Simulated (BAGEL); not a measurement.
# C2H5Si2 (SMILES [SiH2]C#C[SiH3]) at UHF/STO-3G (density fitting with qzvpp-jkfit)

Aim: the electronic atomisation energy of C2H5Si2 at UHF/STO-3G (density fitting with qzvpp-jkfit), from 4 runs. 

The calculation is run with BAGEL 1.2.2.

10 further runs of the same task are left out: 10 set aside as unsound or not needed.

## (1) Starting point

C2H5Si2 has 9 atoms, charge 0, and is taken as a doublet. SMILES: `[SiH2]C#C[SiH3]`. Geometry: relaxed at PBE0-D4/def2-TZVP.

Bond lengths: Si1–C2 1.802 Å, C2–C3 1.219 Å, C3–Si4 1.824 Å, Si1–H5 1.483 Å, Si1–H6 1.483 Å, Si4–H7 1.483 Å, Si4–H8 1.483 Å, Si4–H9 1.483 Å. Some angles: Si1–C2–C3 174.7°, C2–C3–Si4 179.2°, C2–Si1–H5 111.6°, C2–Si1–H6 111.6°, C3–Si4–H7 109.4°, C3–Si4–H8 109.1°, C3–Si4–H9 109.1°, H5–Si1–H6 112.7°, H7–Si4–H8 109.7°, H7–Si4–H9 109.7°.

## (2) The energy at UHF/STO-3G (density fitting with qzvpp-jkfit)

The input, input.json:

```json
{ "bagel" : [

{
  "title" : "molecule",
  "basis" : "sto-3g",
  "df_basis" : "qzvpp-jkfit",
  "angstrom" : "true",
  "geometry" : [
    { "atom" : "Si", "xyz" : [   -0.083300,    2.376400,   -1.321900 ] },
    { "atom" : "C", "xyz" : [   -0.023100,    0.801400,   -0.449000 ] },
    { "atom" : "C", "xyz" : [    0.126900,   -0.244300,    0.159700 ] },
    { "atom" : "Si", "xyz" : [    0.325700,   -1.814500,    1.066500 ] },
    { "atom" : "H", "xyz" : [   -0.415500,    2.194400,   -2.755900 ] },
    { "atom" : "H", "xyz" : [   -0.980900,    3.343200,   -0.644000 ] },
    { "atom" : "H", "xyz" : [   -0.967800,   -2.540700,    1.082700 ] },
    { "atom" : "H", "xyz" : [    1.354200,   -2.640400,    0.388100 ] },
    { "atom" : "H", "xyz" : [    0.752400,   -1.521900,    2.456600 ] }
  ]
},
{ "title" : "uhf", "nopen" : 1 },
{ "title" : "print", "file" : "orbitals.molden", "orbitals" : "true" }

]}
```

On the command line:

```console
$ BAGEL_NUM_THREADS=1 BAGEL input.json > input.out
```

The program printed:

```text
* using 1 threads per process

  ===============================================================
  ===============================================================

  *** Geometry ***

  { "atom" : "Si", "xyz" : [     -0.157414,      4.490745,     -2.498029 ] },
  { "atom" : "C", "xyz" : [     -0.043653,      1.514427,     -0.848487 ] },
  { "atom" : "C", "xyz" : [      0.239806,     -0.461660,      0.301789 ] },
  { "atom" : "Si", "xyz" : [      0.615484,     -3.428908,      2.015393 ] },
  { "atom" : "H", "xyz" : [     -0.785181,      4.146815,     -5.207896 ] },
  { "atom" : "H", "xyz" : [     -1.853632,      6.317732,     -1.216984 ] },
  { "atom" : "H", "xyz" : [     -1.828877,     -4.801227,      2.046006 ] },
  { "atom" : "H", "xyz" : [      2.559067,     -4.989633,      0.733403 ] },
  { "atom" : "H", "xyz" : [      1.421830,     -2.875974,      4.642301 ] },

  Number of auxiliary basis functions:      496

  Since a DF basis is specified, we compute 2- and 3-index integrals:
    o Being stored without compression. Storage requirement is 0.004 GB

  Number of basis functions:       33
  Number of electrons      :       45

    * METHOD: MOLECULE                             0.18

  *** Open-shell HF ***

  === Nuclear Repulsion ===
   158.4803231195

      * DIIS with orbital gradients will be used.

  === UHF iteration (sto-3g) ===
      0       -648.77068965          0.01477962           0.04
      1       -648.81499716          0.00415675           0.04
      2       -648.81963216          0.00135396           0.04
      3       -648.82070508          0.00049289           0.04
      4       -648.82101941          0.00026023           0.04
      5       -648.82126073          0.00012798           0.04
      6       -648.82154409          0.00012031           0.04
      7       -648.82191262          0.00011350           0.04
      8       -648.82399014          0.00006475           0.04
      9       -648.82425786          0.00005308           0.04
     10       -648.82515020          0.00002784           0.04
     11       -648.82537338          0.00001999           0.04
     12       -648.82544761          0.00001698           0.04
     13       -648.82556919          0.00001170           0.04
     14       -648.82563981          0.00000754           0.05
     15       -648.82564053          0.00000380           0.04
     16       -648.82564044          0.00000170           0.05
     17       -648.82564069          0.00000063           0.05
     18       -648.82564074          0.00000031           0.04
     19       -648.82564075          0.00000012           0.04
     20       -648.82564075          0.00000005           0.05
     21       -648.82564075          0.00000004           0.04
     22       -648.82564075          0.00000003           0.05
     23       -648.82564075          0.00000002           0.04
     24       -648.82564075          0.00000001           0.04
    * SCF iteration converged.

    * S^2 (UHF) is 1.0561

    * Permanent dipole moment:
           (   -0.228597,    -0.108749,    -0.001939) a.u.

    * METHOD: UHF                                  1.17

    * METHOD: PRINT                                0.00

  ===============================================================
```

It took 1.5 s on 1 thread of Arm Neoverse V1, shared host.

## (3) The C atom

The input, calc.json:

```json
{ "bagel" : [

{
  "title" : "molecule",
  "basis" : "sto-3g",
  "df_basis" : "qzvpp-jkfit",
  "angstrom" : true,
  "geometry" : [
    { "atom" : "C", "xyz" : [    0.000000,    0.000000,    0.000000 ] }
  ]
},
{ "title" : "uhf", "nopen" : 2 },
{ "title" : "print", "file" : "orbitals.molden", "orbitals" : true }

]}
```

On the command line:

```console
$ BAGEL_NUM_THREADS=1 BAGEL calc.json > calc.out
```

The program printed:

```text
* using 1 threads per process

  ===============================================================
  ===============================================================

  *** Geometry ***

  { "atom" : "C", "xyz" : [      0.000000,      0.000000,      0.000000 ] },

  Number of auxiliary basis functions:       75

  Since a DF basis is specified, we compute 2- and 3-index integrals:
    o Being stored without compression. Storage requirement is 0.000 GB

  Number of basis functions:        5
  Number of electrons      :        6

    * METHOD: MOLECULE                             0.01

  *** Open-shell HF ***

  === Nuclear Repulsion ===
     0.0000000000

      * DIIS with orbital gradients will be used.

  === UHF iteration (sto-3g) ===
      0        -37.19852448          0.00000000           0.00
    * SCF iteration converged.

    * S^2 (UHF) is 2.0000

    * Permanent dipole moment:
           (   -0.000000,    -0.000000,    -0.000000) a.u.

    * METHOD: UHF                                  0.01

    * METHOD: PRINT                                0.00

  ===============================================================
```

Run time: 0.14 s. Hardware: 1 thread of Arm Neoverse V1, shared host.

## (4) The H atom at the same level

The input, input.json:

```json
{ "bagel" : [

{
  "title" : "molecule",
  "basis" : "sto-3g",
  "df_basis" : "qzvpp-jkfit",
  "angstrom" : true,
  "geometry" : [
    { "atom" : "H", "xyz" : [       0.000000,       0.000000,       0.000000 ] }
  ]
},

{ "title" : "uhf", "nopen" : 1 },

{ "title" : "print", "file" : "orbitals.molden", "orbitals" : true }

]}
```

Run the same way, it converges to -0.46658 Eh (log not shown).

## (5) The Si atom, same level

The input, input.json:

```json
{ "bagel" : [

{
  "title" : "molecule",
  "basis" : "sto-3g",
  "df_basis" : "qzvpp-jkfit",
  "angstrom" : true,
  "geometry" : [
    { "atom" : "Si", "xyz" : [    0.000000,    0.000000,    0.000000 ] }
  ]
},
{
  "title" : "uhf",
  "nopen" : 2
},
{
  "title" : "print",
  "file" : "orbitals.molden",
  "orbitals" : true
}

]}
```

Run the same way, it converges to -285.46647 Eh (log not shown).

## (6) What came out

At UHF/STO-3G (density fitting with qzvpp-jkfit):

| quantity | value |
| --- | --- |
| molecule: total energy | -648.82564 Eh |
| molecule: dipole moment | 0.64 D |
| molecule: ⟨S²⟩ | 1.056 |
| C atom: total energy | -37.19852 Eh |
| C atom: dipole moment | 0.00 D |
| C atom: ⟨S²⟩ | 2.000 |
| H atom: total energy | -0.46658 Eh |
| H atom: dipole moment | 0.00 D |
| H atom: ⟨S²⟩ | 0.750 |
| Si atom: total energy | -285.46647 Eh |
| Si atom: dipole moment | 0.00 D |
| Si atom: ⟨S²⟩ | 2.000 |
| electronic atomisation energy | 31.640 eV |

Taking the molecule apart into free atoms costs 31.64 eV (3053 kJ/mol), before zero-point energy and without spin-orbit coupling. Hartree–Fock lacks the correlation of the bonding pairs, which as a rule makes this value much too low; in minimal bases other errors can mask that. In a minimal basis such a difference can be off by several eV, whatever the method. ⟨S²⟩ (molecule) is 1.06 where a pure doublet has 0.75: the reference is spin-contaminated.
